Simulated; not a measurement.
# AlAs: the cost of one run

Method: DFT HSE06, scalar-relativistic, plane waves, PAW.

**1. The system as given**

It takes space group Fm-3m (No. 225, cubic). The conventional cell has a = 5.080 Å, b = 5.080 Å, c = 5.080 Å, α = 90.00°, β = 90.00°, γ = 90.00°. Around Al (site symmetry m-3m) lie 6 As at 2.54 Å. As (site symmetry m-3m) has 6 Al at 2.54 Å as nearest neighbours.

As a file:

```cif
data_structure
_symmetry_space_group_name_H-M 'P 1'
_symmetry_Int_Tables_number 1
_cell_length_a 3.5921
_cell_length_b 3.5921
_cell_length_c 3.5921
_cell_angle_alpha 60.000
_cell_angle_beta 60.000
_cell_angle_gamma 60.000
_cell_volume 32.77
loop_
_atom_site_label
_atom_site_type_symbol
_atom_site_fract_x
_atom_site_fract_y
_atom_site_fract_z
_atom_site_occupancy
Al1 Al 0.00000 0.00000 0.00000 1
As1 As 0.50000 0.50000 0.50000 1
```

The cell was made up by rule, so the compound may not exist in this form.

This is a trial structure, the rocksalt prototype, and another one may lie lower.

**2. Coarse point 1 of the search for the rest volume**

File input.yaml:

```yaml
crystal:
  lattice:
    - [0.0, 2.54, 2.54]
    - [2.54, 0.0, 2.54]
    - [2.54, 2.54, 0.0]
  atoms:
    - { symbol: Al, position: [0.0, 0.0, 0.0] }
    - { symbol: As, position: [0.5, 0.5, 0.5] }
basis:
  ecutwfc: 420
kpoints:
  mp_grid: { grid: [6, 6, 6] }
hamiltonian:
  xc: hse06
scf:
  occupations: { method: gaussian, width: 0.05 }
output:
  forces: true
  stress: true
  eigenvalues: true
```

Command:

```
> dft run input.yaml --threads 4 --pin off --max-ram 12288MiB --backend cpu --events-out ev --progress --plain --runs-dir out
```

What time and memory should one allow on 4 threads of Arm Neoverse V1, shared host?

About 11 s, with a peak of 1 GiB.
